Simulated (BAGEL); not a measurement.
# C2H4BN (SMILES CBC#N): HF/cc-pVDZ (density fitting with qzvpp-jkfit)

What is the vertical ionisation energy of C2H4BN at HF/cc-pVDZ (density fitting with qzvpp-jkfit)? 

Program for the calculation: BAGEL 1.2.2.

6 further runs of the same task are left out: 3 that didn't finish, 3 set aside as unsound or not needed.

**1. The system as given**

The species is C2H4BN (8 atoms), meant as a singlet with charge 0. SMILES: `CBC#N`. Geometry: relaxed at PBE0-D4/def2-TZVP.

Bond lengths: C1–B2 1.547 Å, B2–C3 1.537 Å, C3–N4 1.153 Å, C1–H5 1.098 Å, C1–H6 1.089 Å, C1–H7 1.098 Å, B2–H8 1.193 Å. Angles: C1–B2–C3 119.6°, B2–C3–N4 179.9°, C1–B2–H8 124.2°, C3–B2–H8 116.2°, B2–C1–H5 109.5°, B2–C1–H6 114.6°, B2–C1–H7 109.6°, H5–C1–H6 109.2°, H5–C1–H7 104.2°, H6–C1–H7 109.2°.

**2. A single-point energy at HF/cc-pVDZ (density fitting with qzvpp-jkfit)**

The input, calc.json:

```json
{ "bagel": [

{
  "title": "molecule",
  "basis": "cc-pvdz.json",
  "df_basis": "qzvpp-jkfit",
  "angstrom": true,
  "geometry": [
    { "atom": "C", "xyz": [      -0.712200,       0.690600,      -0.242100 ] },
    { "atom": "B", "xyz": [      -0.017500,      -0.507000,       0.447700 ] },
    { "atom": "C", "xyz": [       1.412700,      -0.893300,       0.039800 ] },
    { "atom": "N", "xyz": [       2.486100,      -1.185100,      -0.264600 ] },
    { "atom": "H", "xyz": [      -0.733800,       0.527300,      -1.327200 ] },
    { "atom": "H", "xyz": [      -1.722600,       0.892900,       0.109100 ] },
    { "atom": "H", "xyz": [      -0.099700,       1.592700,      -0.116800 ] },
    { "atom": "H", "xyz": [      -0.520700,      -1.175200,       1.298500 ] }
  ]
},

{
  "title": "hf"
},

{
  "title": "print",
  "file": "orbitals.molden",
  "orbitals": true
}

]}
```

The basis set cc-pVDZ is read from a file made from the Basis Set Exchange's data (not shown).

Launch:

```
$ BAGEL_NUM_THREADS=1 BAGEL calc.json > calc.out
```

The log of the run:

```text
* using 1 threads per process

  ===============================================================
  ===============================================================

  *** Geometry ***

  { "atom" : "C", "xyz" : [     -1.345863,      1.305045,     -0.457503 ] },
  { "atom" : "B", "xyz" : [     -0.033070,     -0.958091,      0.846030 ] },
  { "atom" : "C", "xyz" : [      2.669616,     -1.688092,      0.075211 ] },
  { "atom" : "N", "xyz" : [      4.698048,     -2.239514,     -0.500022 ] },
  { "atom" : "H", "xyz" : [     -1.386681,      0.996453,     -2.508045 ] },
  { "atom" : "H", "xyz" : [     -3.255242,      1.687336,      0.206169 ] },
  { "atom" : "H", "xyz" : [     -0.188406,      3.009767,     -0.220720 ] },
  { "atom" : "H", "xyz" : [     -0.983980,     -2.220806,      2.453809 ] },

  Number of auxiliary basis functions:      374

  Since a DF basis is specified, we compute 2- and 3-index integrals:
    o Being stored without compression. Storage requirement is 0.017 GB

  Number of basis functions:       76
  Number of electrons      :       28

    * METHOD: MOLECULE                             0.11

  *** RHF ***

  === Nuclear Repulsion ===
    85.4298655156

      * DIIS with orbital gradients will be used.

  === RHF iteration (cc-pvdz.json) ===
      0       -157.03513341          0.01732256           0.02
      1       -157.14699108          0.01262733           0.02
      2       -157.20554043          0.00274814           0.02
      3       -157.20911056          0.00098256           0.02
      4       -157.20958480          0.00017199           0.02
      5       -157.20961164          0.00008117           0.02
      6       -157.20962032          0.00004751           0.02
      7       -157.20962403          0.00001877           0.02
      8       -157.20962469          0.00000468           0.02
      9       -157.20962471          0.00000166           0.02
     10       -157.20962471          0.00000071           0.02
     11       -157.20962471          0.00000018           0.02
     12       -157.20962471          0.00000006           0.02
     13       -157.20962471          0.00000003           0.02
     14       -157.20962471          0.00000002           0.02
     15       -157.20962471          0.00000001           0.02
    * SCF iteration converged.

    * Permanent dipole moment:
           (    1.223581,    -0.527472,    -0.175483) a.u.

    * METHOD: HF                                   0.44

    * METHOD: PRINT                                0.01

  ===============================================================
```

It took 0.72 s on 1 thread of Arm Neoverse V2, shared host; peak memory 0.083 GiB.

**3. The doublet cation**

The input, job.json:

```json
{ "bagel": [

{
  "title": "molecule",
  "basis": "cc-pvdz.json",
  "df_basis": "qzvpp-jkfit",
  "angstrom": true,
  "geometry": [
    { "atom": "C", "xyz": [   -0.712200,    0.690600,   -0.242100 ] },
    { "atom": "B", "xyz": [   -0.017500,   -0.507000,    0.447700 ] },
    { "atom": "C", "xyz": [    1.412700,   -0.893300,    0.039800 ] },
    { "atom": "N", "xyz": [    2.486100,   -1.185100,   -0.264600 ] },
    { "atom": "H", "xyz": [   -0.733800,    0.527300,   -1.327200 ] },
    { "atom": "H", "xyz": [   -1.722600,    0.892900,    0.109100 ] },
    { "atom": "H", "xyz": [   -0.099700,    1.592700,   -0.116800 ] },
    { "atom": "H", "xyz": [   -0.520700,   -1.175200,    1.298500 ] }
  ]
},
{
  "title": "uhf",
  "charge": 1,
  "nopen": 1
},
{
  "title": "print",
  "file": "orbitals.molden",
  "orbitals": true
}

]}
```

The basis set cc-pVDZ is read from a file made from the Basis Set Exchange's data (not shown).

Launch:

```
$ BAGEL_NUM_THREADS=1 BAGEL job.json > job.out
```

The log of the run:

```text
* using 1 threads per process

  ===============================================================
  ===============================================================

  *** Geometry ***

  { "atom" : "C", "xyz" : [     -1.345863,      1.305045,     -0.457503 ] },
  { "atom" : "B", "xyz" : [     -0.033070,     -0.958091,      0.846030 ] },
  { "atom" : "C", "xyz" : [      2.669616,     -1.688092,      0.075211 ] },
  { "atom" : "N", "xyz" : [      4.698048,     -2.239514,     -0.500022 ] },
  { "atom" : "H", "xyz" : [     -1.386681,      0.996453,     -2.508045 ] },
  { "atom" : "H", "xyz" : [     -3.255242,      1.687336,      0.206169 ] },
  { "atom" : "H", "xyz" : [     -0.188406,      3.009767,     -0.220720 ] },
  { "atom" : "H", "xyz" : [     -0.983980,     -2.220806,      2.453809 ] },

  Number of auxiliary basis functions:      374

  Since a DF basis is specified, we compute 2- and 3-index integrals:
    o Being stored without compression. Storage requirement is 0.017 GB

  Number of basis functions:       76
  Number of electrons      :       28

    * METHOD: MOLECULE                             0.11

  *** Open-shell HF ***

  === Nuclear Repulsion ===
    85.4298655156

      * DIIS with orbital gradients will be used.

  === UHF iteration (cc-pvdz.json) ===
      0       -156.57323271          0.03446978           0.04
      1       -156.65106083          0.03397240           0.04
      2       -156.65324880          0.03256987           0.04
      3       -156.76675570          0.00365854           0.04
      4       -156.77519037          0.00257412           0.04
      5       -156.78139903          0.00245796           0.04
      6       -156.78282431          0.00244753           0.04
      7       -156.79510357          0.00201596           0.04
      8       -156.80303473          0.00122652           0.04
      9       -156.80541341          0.00055996           0.05
     10       -156.80563167          0.00045222           0.04
     11       -156.80585943          0.00038905           0.04
     12       -156.80601901          0.00033230           0.05
     13       -156.80610925          0.00023841           0.05
     14       -156.80625793          0.00020345           0.05
     15       -156.80641690          0.00014480           0.04
     16       -156.80651767          0.00009197           0.04
     17       -156.80654770          0.00005310           0.04
     18       -156.80655656          0.00002703           0.04
     19       -156.80655742          0.00001727           0.04
     20       -156.80655814          0.00001110           0.04
     21       -156.80655851          0.00000795           0.04
     22       -156.80655872          0.00000610           0.04
     23       -156.80655888          0.00000513           0.04
     24       -156.80655901          0.00000445           0.04
     25       -156.80655919          0.00000339           0.04
     26       -156.80655930          0.00000245           0.04
     27       -156.80655937          0.00000153           0.04
     28       -156.80655938          0.00000054           0.04
     29       -156.80655939          0.00000024           0.04
     30       -156.80655939          0.00000013           0.04
     31       -156.80655939          0.00000006           0.04
     32       -156.80655939          0.00000004           0.04
     33       -156.80655939          0.00000003           0.04
     34       -156.80655939          0.00000002           0.04
     35       -156.80655939          0.00000002           0.04
     36       -156.80655939          0.00000001           0.04
     37       -156.80655939          0.00000001           0.04
    * SCF iteration converged.

    * S^2 (UHF) is 0.7752

    * Permanent dipole moment:
           (   -0.021360,     0.261488,    -0.218443) a.u.

    * METHOD: UHF                                  1.77

    * METHOD: PRINT                                0.01

  ===============================================================
```

It took 2 s on 1 thread of Arm Neoverse V2, shared host; peak memory 0.084 GiB.

**4. Results**

Level: HF/cc-pVDZ (density fitting with qzvpp-jkfit).

| quantity | value |
| --- | --- |
| singlet C2H4BN: total energy | -157.20962 Eh |
| singlet C2H4BN: dipole moment | 3.42 D |
| singlet C2H4BN: HOMO energy | -12.52 eV |
| singlet C2H4BN: LUMO energy | 1.21 eV |
| singlet C2H4BN: HOMO–LUMO gap | 13.73 eV |
| doublet cation: total energy | -156.80656 Eh |
| doublet cation: ⟨S²⟩ | 0.775 |
| vertical ionisation energy (to the doublet cation) | 10.968 eV |

In words: The vertical ionisation energy comes to 10.97 eV (1058 kJ/mol). −ε(HOMO) before ionisation, 12.52 eV, is 1.55 eV above this ionisation energy.
